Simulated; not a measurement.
# Ca3BiB: one candidate of a structure search, part 3 of 3

Where does this trial cell of Ca3BiB go when cell and atoms are let free?

DFT PBE, scalar-relativistic, plane waves, PAW. Earlier steps stand in the parts before.

## (4) Full relaxation

The end of the coarse run is made exact in the group found at a tolerance of 0.06 Å and reduced to its primitive cell.

File input.yaml:

```yaml
crystal:
  lattice:
    - [5.197071918, 0.0, 0.0]
    - [0.0, 5.197071918, 0.0]
    - [0.0, 0.0, 5.197071918]
  atoms:
    - { symbol: Ca, position: [0.0, 0.5, 0.0] }
    - { symbol: Ca, position: [0.5, 0.0, 0.0] }
    - { symbol: Ca, position: [0.0, 0.0, 0.5] }
    - { symbol: B, position: [0.0, 0.0, 0.0] }
    - { symbol: Bi, position: [0.5, 0.5, 0.5] }
basis:
  ecutwfc: 420
kpoints:
  mp_grid: { grid: [8, 8, 8] }
hamiltonian:
  xc: pbe
scf:
  occupations: { method: gaussian, width: 0.1 }
output:
  forces: true
  stress: true
  eigenvalues: true
relax:
  adjacent_minimum: "off"
  f_tol: 0.01
  max_steps: 80
  cell: { stress_tol: 0.05 }
```

Command:

```sh
$ dft run input.yaml --threads 1 --pin off --max-ram 2560MiB --backend cpu --events-out ev --progress --plain --runs-dir out
```

Log (excerpt; [...] marks lines left out):

```text
Warning: RAYON_NUM_THREADS=1 ignored (pool sized by the plan → 1); use --threads N
[...]
Pseudopotentials: kind: paw
Pseudopotential: Ca, paw, valence charge 10, recommended cutoff 420 eV (normal), Ca.paw
Pseudopotential: B, paw, valence charge 3, recommended cutoff 420 eV (normal), B.paw
Pseudopotential: Bi, paw, valence charge 15, recommended cutoff 420 eV (normal), Bi.paw
Functional definition: PBE
[...]
Crystal: 5 atoms, lattice volume = 140.371 Å³
[...]
  F+E_penalty+E_count = -18003.97614017 eV   max|allowed force component| = 2.003e-28 eV/Å   (the final SCF, on the basis selected at the relaxed cell)
  cell:  # Å, volume = 140.3706 Å³
    - [5.197071918, 0.0, 0.0]
    - [0.0, 5.197071918, 0.0]
    - [0.0, 0.0, 5.197071918]
  atoms:
    - { symbol: Ca, position: [0.0, 0.5, 0.0] }
    - { symbol: Ca, position: [0.5, 0.0, 0.0] }
    - { symbol: Ca, position: [0.0, 0.0, 0.5] }
    - { symbol: B, position: [0.0, 0.0, 0.0] }
    - { symbol: Bi, position: [0.5, 0.5, 0.5] }
```

Run time: 37 s. Hardware: 1 thread of Arm Neoverse N1, shared host; peak memory 0.43 GiB.

The steps of the relaxation:

```
step  energy from step 1 (eV/cell)  largest force component (eV/Å)  pressure (GPa)  volume (Å³)
   1                        0.0000                          0.0000            0.02       140.37
   2                        0.0000                          0.0000            0.02       140.37
```

Step 1 is the start. Step 2 repeats the geometry before it on a plane-wave basis chosen anew for that cell, so its energy need not be comparable with the rows above.

|  | before | after | change |
| --- | --- | --- | --- |
| a (Å) | 5.197 | 5.197 | 0.0 % |
| b (Å) | 5.197 | 5.197 | 0.0 % |
| c (Å) | 5.197 | 5.197 | 0.0 % |
| volume (Å³/atom) | 28.07 | 28.07 | 0.0 % |
| shortest distance (Å) | 2.599 | 2.599 | 0.0 % |
| space group (0.01 Å) | Pm-3m | Pm-3m | same |

The run keeps the 48 symmetry operations of the start, so it could not have lowered the symmetry.

## (5) Variant: preconditioner none, chi_scale 0.0

Changes to input.yaml since step 4:

```diff
@@ -19,10 +19,7 @@
   occupations: { method: gaussian, width: 0.1 }
+  mixing: { preconditioner: none }
+  initial_density: { chi_scale: 0.0 }
 output:
   forces: true
+  eigenvalues: true
   stress: true
-  eigenvalues: true
-relax:
-  adjacent_minimum: "off"
-  f_tol: 0.01
-  max_steps: 80
-  cell: { stress_tol: 0.05 }
```

Command:

```sh
$ dft run input.yaml --threads 1 --pin off --max-ram 2560MiB --backend cpu --events-out ev --progress --plain --runs-dir out
```

Log (excerpt; [...] marks lines left out):

```text
Warning: RAYON_NUM_THREADS=1 ignored (pool sized by the plan → 1); use --threads N
[...]
[... 5 set-up lines as earlier in the session ...]
[...]
Crystal: 5 atoms, lattice volume = 140.371 Å³
[...]
  atom   2  Ca     0.00000000    -0.00000000     0.00000000
  atom   3  Ca     0.00000000     0.00000000    -0.00000000
  atom   4  B     -0.00000000     0.00000000    -0.00000000
  atom   5  Bi     0.00000000     0.00000000    -0.00000000
[...]
--- Stress (GPa, compression-positive) ---
        0.015737       0.000000       0.000000
        0.000000       0.015737       0.000000
        0.000000       0.000000       0.015737
  P = ⅓ Tr σ = 0.0157 GPa (0.157 kbar)
--- Band table (eV; the first three rows and the last of 35) ---
[...]
```

Run time: 23 s. Hardware: 1 thread of Arm Neoverse N1, shared host; peak memory 0.39 GiB.

```csv
run,ending,energy change,pressure (GPa),gap (eV),force (eV/Å),cycles,time
step 4,converged,0,0.0,0.00,0.00,-,37 s
variant,converged,0.0 meV/atom,0.0,0.00,0.00,11,23 s
```

Same state: the changed mixing and start leaves the energy within 0.5 meV/atom.

## (6) Results

The summary covers parts 1 to 3. Changes of volume or cell count from the first structure of part 1.

```
                              quantity                                                                      value
symmetry at the end (tolerance 0.05 Å)                                                space group Pm-3m (No. 221)
                     conventional cell  a = 5.197 Å, b = 5.197 Å, c = 5.197 Å, α = 90.00°, β = 90.00°, γ = 90.00°
                                volume                                                              28.07 Å³/atom
              energy over the elements                                                              -0.18 eV/atom
                       gap on the mesh                                                               none (metal)
```

In words: The symmetry goes from space group P4mm (No. 99) to space group Pm-3m (No. 221), and the volume per atom shrinks by 9.2 % from the first guess. It lies below the elements, which doesn't yet make it stable: competing phases were not computed in this session. No finished test with a distortion of lower symmetry is shown, so the end may be a saddle point. The runs treat Bi without spin-orbit coupling.
